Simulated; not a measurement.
# MnPt3: the cost of one run

Method: DFT r²SCAN, scalar-relativistic, plane waves, PAW (the target; the first runs use scalar-relativistic PBE).

## (1) Starting point

Symmetry: Pm-3m, No. 221, cubic system. Conventional cell: a = 3.900 Å, b = 3.900 Å, c = 3.900 Å, α = 90.00°, β = 90.00°, γ = 90.00°. Around Mn (site symmetry m-3m) lie 12 Pt at 2.76 Å. Pt (site symmetry 4/mmm) has 4 Mn at 2.76 Å and 8 Pt at 2.76 Å as nearest neighbours.

As a file:

```cif
data_structure
_symmetry_space_group_name_H-M 'P 1'
_symmetry_Int_Tables_number 1
_cell_length_a 3.9000
_cell_length_b 3.9000
_cell_length_c 3.9000
_cell_angle_alpha 90.000
_cell_angle_beta 90.000
_cell_angle_gamma 90.000
_cell_volume 59.32
loop_
_atom_site_label
_atom_site_type_symbol
_atom_site_fract_x
_atom_site_fract_y
_atom_site_fract_z
_atom_site_occupancy
Mn1 Mn 0.00000 0.00000 0.00000 1
Pt1 Pt 0.00000 0.50000 0.50000 1
Pt2 Pt 0.50000 0.00000 0.50000 1
Pt3 Pt 0.50000 0.50000 0.00000 1
```

Starting moments: Mn 3.50 μB.

## (2) The first run (PBE, 6×6×6 mesh)

Contents of input.yaml:

```yaml
crystal:
  lattice:
    - [3.9, 0.0, 0.0]
    - [0.0, 3.9, 0.0]
    - [0.0, 0.0, 3.9]
  atoms:
    - { symbol: Mn, position: [0.0, 0.0, 0.0], spin: 3.5 }
    - { symbol: Pt, position: [0.0, 0.5, 0.5] }
    - { symbol: Pt, position: [0.5, 0.0, 0.5] }
    - { symbol: Pt, position: [0.5, 0.5, 0.0] }
basis:
  ecutwfc: 420
  ecutrho_ratio: 4
kpoints:
  mp_grid: { grid: [6, 6, 6] }
hamiltonian:
  xc: pbe
scf:
  occupations: { method: gaussian, width: 0.05 }
output:
  forces: true
  stress: true
  eigenvalues: true
  populations: true
magnetization:
  spin_polarized: true
```

On the command line:

```console
> dft run input.yaml --threads 2 --pin off --max-ram 5120MiB --backend cpu --events-out ev --progress --plain --runs-dir out
```

What time and memory should one allow on 2 threads of Arm Neoverse N1, shared host?

About 11 s, with a peak of 0.4 GiB.
